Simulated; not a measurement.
**H3SeSi: vertical and adiabatic energies of changing the electron count**

The task is vertical and adiabatic energies of changing the electron count, for H3SeSi.

All numbers are computed with an electronic-structure code through its Python package. Level of theory: B3LYP/def2-SVP.

## Step 1: The system

Bond lengths: Si1–Se2 2.293 Å, Si1–H3 1.517 Å, Si1–H4 1.465 Å, Se2–H5 1.534 Å. Angles: Si1–Se2–H5 92.2°, Se2–Si1–H3 107.7°, Se2–Si1–H4 106.2°, H3–Si1–H4 108.0°.

No structure file is read: the coordinates are typed or built in the script.

## Step 2: Script

Input file adiabatic_h3sesi.py:

```python
import itertools

import dft as az
from ase.data import atomic_numbers, covalent_radii
import numpy as np

GEOMETRY = """
Si    0.18590   -0.95100    0.17940
Se    1.24860    1.07880    0.08640
H    -0.96490   -0.82460    1.15970
H    -0.37650   -1.17940   -1.15350
H    -0.04320    1.80260   -0.31330
"""

mol = az.Crystal.molecule()
for line in GEOMETRY.strip().splitlines():
    symbol, *xyz = line.split()
    mol = mol.atom(symbol, [float(v) for v in xyz])

model = mol.calculation().basis(gaussian="def2-SVP").functional("B3LYP").spin("collinear", total=1)
symbols = [site.symbol for site in mol.cartesian_sites]
start = np.array([site.position_ang for site in mol.cartesian_sites], dtype=float)
r = model.relax(force_tolerance=0.01).run(threads=1, pin="off").report
end = np.array(r["positions_ang"])

minimum = az.Crystal.molecule()
for symbol, place in zip(symbols, end):
    minimum = minimum.atom(symbol, place.tolist())
ion = (
    minimum.calculation()
    .basis(gaussian="def2-SVP")
    .functional("B3LYP")
    .charge(1)
)
vertical = ion.run(threads=1, pin="off").report
settled = ion.relax(force_tolerance=0.01, max_steps=80).run(threads=1, pin="off").report
print(f"vertical ionisation energy   {vertical['free_energy_ev'] - r['free_energy_ev']:.3f} eV")
print(f"adiabatic, no zero point     {settled['free_energy_ev'] - r['free_energy_ev']:.3f} eV")
print(f"relaxation energy of the ion {vertical['free_energy_ev'] - settled['free_energy_ev']:.3f} eV")
ionised = np.array(settled["positions_ang"])
radius = [covalent_radii[atomic_numbers[s]] for s in symbols]
span = lambda where, i, j: np.linalg.norm(where[i] - where[j])
bonded = [(i, j) for i, j in itertools.combinations(range(len(symbols)), 2) if min(span(end, i, j), span(ionised, i, j)) < 1.2 * (radius[i] + radius[j])]
print("pair        before    after (A)")
for i, j in bonded:
    print(f"{symbols[i]}{i}-{symbols[j]}{j}".ljust(10), f"{span(end, i, j):8.4f} {span(ionised, i, j):8.4f}")
for first, second in list(itertools.combinations(bonded, 2)):
    shared = set(first) & set(second)
    if shared and symbols[(j := shared.pop())] != "H":
        i, k = sorted((set(first) | set(second)) - {j})
        u, v = ionised[i] - ionised[j], ionised[k] - ionised[j]
        angle = np.degrees(np.arccos(np.clip(u @ v / np.linalg.norm(u) / np.linalg.norm(v), -1, 1)))
        print(f"final angle {symbols[i]}{i}-{symbols[j]}{j}-{symbols[k]}{k}: {angle:.2f} deg")
```

## Step 3: The calls as engine input

The engine receives this input (first run):

```yaml
crystal:
  periodic: [false, false, false]
  atoms:
    - { symbol: Si, position_ang: [0.1859, -0.951, 0.1794] }
    - { symbol: Se, position_ang: [1.2486, 1.0788, 0.0864] }
    - { symbol: H, position_ang: [-0.9649, -0.8246, 1.1597] }
    - { symbol: H, position_ang: [-0.3765, -1.1794, -1.1535] }
    - { symbol: H, position_ang: [-0.0432, 1.8026, -0.3133] }
basis:
  gaussian:
    orbitals: def2-SVP
hamiltonian:
  xc: b3lyp
magnetization:
  spin_polarized: true
  initial_magnetization: 1.0
relax:
  f_tol: 0.01
```

## Step 4: The run

Launch:

```
python adiabatic_h3sesi.py
```

Standard output:

```text
vertical ionisation energy   8.106 eV
adiabatic, no zero point     7.265 eV
relaxation energy of the ion 0.841 eV
pair        before    after (A)
Si0-Se1      2.2992   2.1814
Si0-H2       1.4997   1.4772
Si0-H3       1.4963   1.4758
Se1-H4       1.4769   1.4837
final angle Se1-Si0-H2: 121.30 deg
final angle Se1-Si0-H3: 116.75 deg
final angle Si0-Se1-H4: 92.43 deg
final angle H2-Si0-H3: 121.95 deg
```

Run time: 51 s. Hardware: 1 thread of AMD EPYC 9B14 (Zen 4), shared host; peak memory 0.24 GiB.

## Step 5: Inputs of later runs

The engine's inputs for the other runs:

Run 2, against run 1:

```diff
@@ -4,5 +4,5 @@
-    - { symbol: Si, position_ang: [0.1859, -0.951, 0.1794] }
-    - { symbol: Se, position_ang: [1.2486, 1.0788, 0.0864] }
-    - { symbol: H, position_ang: [-0.9649, -0.8246, 1.1597] }
-    - { symbol: H, position_ang: [-0.3765, -1.1794, -1.1535] }
-    - { symbol: H, position_ang: [-0.0432, 1.8026, -0.3133] }
+    - { symbol: Si, position_ang: [0.05735898890924521, -0.8070525686836544, 0.21142500527030358] }
+    - { symbol: Se, position_ang: [0.8003637768767403, 1.1902940699004114, -0.6515346152202475] }
+    - { symbol: H, position_ang: [-1.3230787502517274, -0.6641368986371295, 0.7798216011354405] }
+    - { symbol: H, position_ang: [0.026779699625475214, -1.7361508466494808, -0.9610474990122934] }
+    - { symbol: H, position_ang: [0.48847628484026673, 1.9434462440698537, 0.5800355078267969] }
@@ -14,5 +14 @@
-magnetization:
-  spin_polarized: true
-  initial_magnetization: 1.0
-relax:
-  f_tol: 0.01
+total_charge: 1.0
```

Run 3, against run 1:

```diff
@@ -4,5 +4,5 @@
-    - { symbol: Si, position_ang: [0.1859, -0.951, 0.1794] }
-    - { symbol: Se, position_ang: [1.2486, 1.0788, 0.0864] }
-    - { symbol: H, position_ang: [-0.9649, -0.8246, 1.1597] }
-    - { symbol: H, position_ang: [-0.3765, -1.1794, -1.1535] }
-    - { symbol: H, position_ang: [-0.0432, 1.8026, -0.3133] }
+    - { symbol: Si, position_ang: [0.05735898890924521, -0.8070525686836544, 0.21142500527030358] }
+    - { symbol: Se, position_ang: [0.8003637768767403, 1.1902940699004114, -0.6515346152202475] }
+    - { symbol: H, position_ang: [-1.3230787502517274, -0.6641368986371295, 0.7798216011354405] }
+    - { symbol: H, position_ang: [0.026779699625475214, -1.7361508466494808, -0.9610474990122934] }
+    - { symbol: H, position_ang: [0.48847628484026673, 1.9434462440698537, 0.5800355078267969] }
@@ -14,3 +14 @@
-magnetization:
-  spin_polarized: true
-  initial_magnetization: 1.0
+total_charge: 1.0
@@ -18,0 +17 @@
+  max_steps: 80
```

## Step 6: What each run gave

The 3 runs, in the order started:

| run | kind of run | system | unpaired or total moment | energy (eV) | <S²> | SCF cycles in all | CPU time (s) |
| --- | --- | --- | --- | --- | --- | --- | --- |
| 1 | relaxation | H3SeSi | 1 | -73266.3824 | 0.75 | 159 | 40 |
| 2 | single point | H3SeSi, charge +1 | not set | -73258.2769 | 0.00 | 17 | 0.96 |
| 3 | relaxation | H3SeSi, charge +1 | not set | -73259.1178 | 0.00 | 67 | 8.8 |

Totals carry meaning only in balanced differences at one level of theory.

## Step 7: The relaxation of run 1, step by step

Step by step:

| step | energy from step 1 (eV) | largest force component (eV/Å) |
| --- | --- | --- |
| 1 | 0.0000 | 0.8130 |
| 2 | -0.0440 | 0.6082 |
| 3 | -0.0985 | 0.1664 |
| 4 | -0.1004 | 0.1264 |
| 5 | -0.1018 | 0.0367 |
| 6 | -0.1019 | 0.0044 |
| 7 | -0.1019 | 0.0046 |
| 8 | -0.1019 | 0.5212 |
| 9 | -0.1373 | 0.1470 |
| 10 | -0.1477 | 0.1335 |
| 11 | -0.1355 | 0.9735 |
| 12 | -0.1712 | 0.1111 |
| 13 | -0.1893 | 0.1687 |
| 14 | -0.1976 | 0.5913 |
| 15 | -0.2428 | 0.1957 |
| 16 | -0.2479 | 0.2026 |
| 17 | -0.2372 | 0.3189 |
| 18 | -0.2512 | 0.0498 |
| 19 | -0.2491 | 0.1109 |
| 20 | -0.2516 | 0.0066 |
| 21 | -0.2517 | 0.0122 |
| 22 | -0.2517 | 0.0066 |

Step 1 is the start. Steps 11, 17, 19 were tried and not accepted.

Before: Bond lengths: Si1–Se2 2.293 Å, Si1–H3 1.517 Å, Si1–H4 1.465 Å, Se2–H5 1.534 Å. Angles: Si1–Se2–H5 92.2°, Se2–Si1–H3 107.7°, Se2–Si1–H4 106.2°, H3–Si1–H4 108.0°.

After: Bond lengths: Si1–Se2 2.299 Å, Si1–H3 1.500 Å, Si1–H4 1.496 Å, Se2–H5 1.477 Å. Angles: Si1–Se2–H5 93.5°, Se2–Si1–H3 110.9°, Se2–Si1–H4 104.6°, H3–Si1–H4 109.7°.

## Step 8: How the relaxation of run 3 went

The steps of the relaxation:

```csv
step,energy from step 1 (eV),largest force component (eV/Å)
1,0.0000,2.1528
2,-0.5646,1.1181
3,-0.7887,0.6555
4,-0.8221,0.3923
5,-0.8398,0.0877
6,-0.8409,0.0231
7,-0.8409,0.0043
```

Step 1 is the start.

Before: Bond lengths: Si1–Se2 2.299 Å, Si1–H3 1.500 Å, Si1–H4 1.496 Å, Se2–H5 1.477 Å. Angles: Si1–Se2–H5 93.5°, Se2–Si1–H3 110.9°, Se2–Si1–H4 104.6°, H3–Si1–H4 109.7°.

After: Bond lengths: Si1–Se2 2.181 Å, Si1–H3 1.477 Å, Si1–H4 1.476 Å, Se2–H5 1.484 Å. Angles: Si1–Se2–H5 92.4°, Se2–Si1–H3 121.3°, Se2–Si1–H4 116.8°, H3–Si1–H4 121.9°.

## Step 9: What came out

| quantity | value |
| --- | --- |
| vertical ionisation energy | 8.106 eV |
| adiabatic ionisation energy, no zero point | 7.265 eV |
| runs compared | 3 |

What this shows: The ionisation energy is a difference of two total energies at the neutral geometry; letting the ion relax lowers it by 0.84 eV. Run 1: The relaxation took 18 moves; the largest shift is 1.049 Å, of atom 5 (H). So large a move can change the bonding: the results belong to the relaxed structure. Run 3: The relaxation took 6 moves; the largest shift is 0.424 Å, of atom 1 (Si). The energies are electronic: no zero-point or thermal terms, and the basis set is short of its limit. The product may relax into another structure. Each relaxation finds its nearest minimum, which needn't be the lowest. The run takes the species as open-shell (spin multiplicity 2), which needn't be its ground state. b3lyp holds the VWN-RPA fit, as in Gaussian; the form of ORCA and Turbomole is b3lyp5. Only the spin states typed were run; another state of an ion can lie lower, by up to an eV or two.
